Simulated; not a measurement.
# BPt2: the cost of one run

Program: an electronic-structure code. Level of theory: DFT PBE, scalar-relativistic, plane waves, PAW, unless a step names another level. These are calculated values, not measurements.

1 further run of the same task is left out (it didn't finish).

## Step 1: The structure to begin with

It takes space group P-6m2 (No. 187, hexagonal). Conventional cell: a = 2.916 Å, b = 2.916 Å, c = 5.454 Å, α = 90.00°, β = 90.00°, γ = 120.00°. Around B (site symmetry -6m2) lie 6 Pt at 2.19 Å. Around Pt (site symmetry 3m) lie 3 B at 2.19 Å.

As a file:

```
B Pt
1.0
     2.91623    0.00000    0.00000
    -1.45812    2.52553    0.00000
     0.00000    0.00000    5.45396
B Pt
1 2
Direct
  0.66667 0.33333 0.00000
  0.33333 0.66667 0.25655
  0.33333 0.66667 0.74345
```

The cell was relaxed beforehand at this level, from a generated guess; it is a trial structure. At a tolerance of 0.05 Å it has space group P-6m2 (No. 187); it has 13.39 Å³/atom, an uncorrected energy of -0.18 eV/atom over the elements.

## Step 2: Electronic structure at the relaxed geometry

Input file input.yaml:

```yaml
crystal:
  lattice:
    - [2.9162335149, 0.0, 0.0]
    - [-1.4581167575, 2.5255323072, 0.0]
    - [0.0, 0.0, 5.4539561819]
  atoms:
    - { symbol: B, position: [0.6666666667, 0.3333333333, 0.0] }
    - { symbol: Pt, position: [0.3333333333, 0.6666666667, 0.2565478249] }
    - { symbol: Pt, position: [0.3333333333, 0.6666666667, 0.7434521751] }
basis:
  ecutwfc: 420
kpoints:
  mp_grid: { grid: [18, 18, 8] }
  band_path:
    path:
      - [[0.0, 0.0, 0.0], [0.5, 0.0, 0.0], [0.33333333, 0.33333333, 0.0], [0.0, 0.0, 0.0], [0.0, 0.0, 0.5], [0.5, 0.0, 0.5], [0.33333333, 0.33333333, 0.5], [0.0, 0.0, 0.5]]
      - [[0.5, 0.0, 0.5], [0.5, 0.0, 0.0]]
      - [[0.33333333, 0.33333333, 0.5], [0.33333333, 0.33333333, 0.0]]
    npoints: 14
hamiltonian:
  xc: pbe
scf:
  occupations: { method: gaussian, width: 0.1 }
  n_extra_bands: 7
output:
  forces: true
  stress: true
  eigenvalues: true
  populations: true
  dos: { projected: true, de: 0.02, nscf_kmesh: { grid: [22, 22, 10] } }
  bader: true
```

Run with:

```bash
$ dft run input.yaml --threads 1 --pin off --max-ram 2560MiB --backend cpu --events-out ev --progress --plain --runs-dir out
```

**Question.** How long does this run take on 1 thread of Intel Xeon 6975P-C (Granite Rapids), shared host, and how much memory does it need?

About 32 s, with a peak of 0.49 GiB.
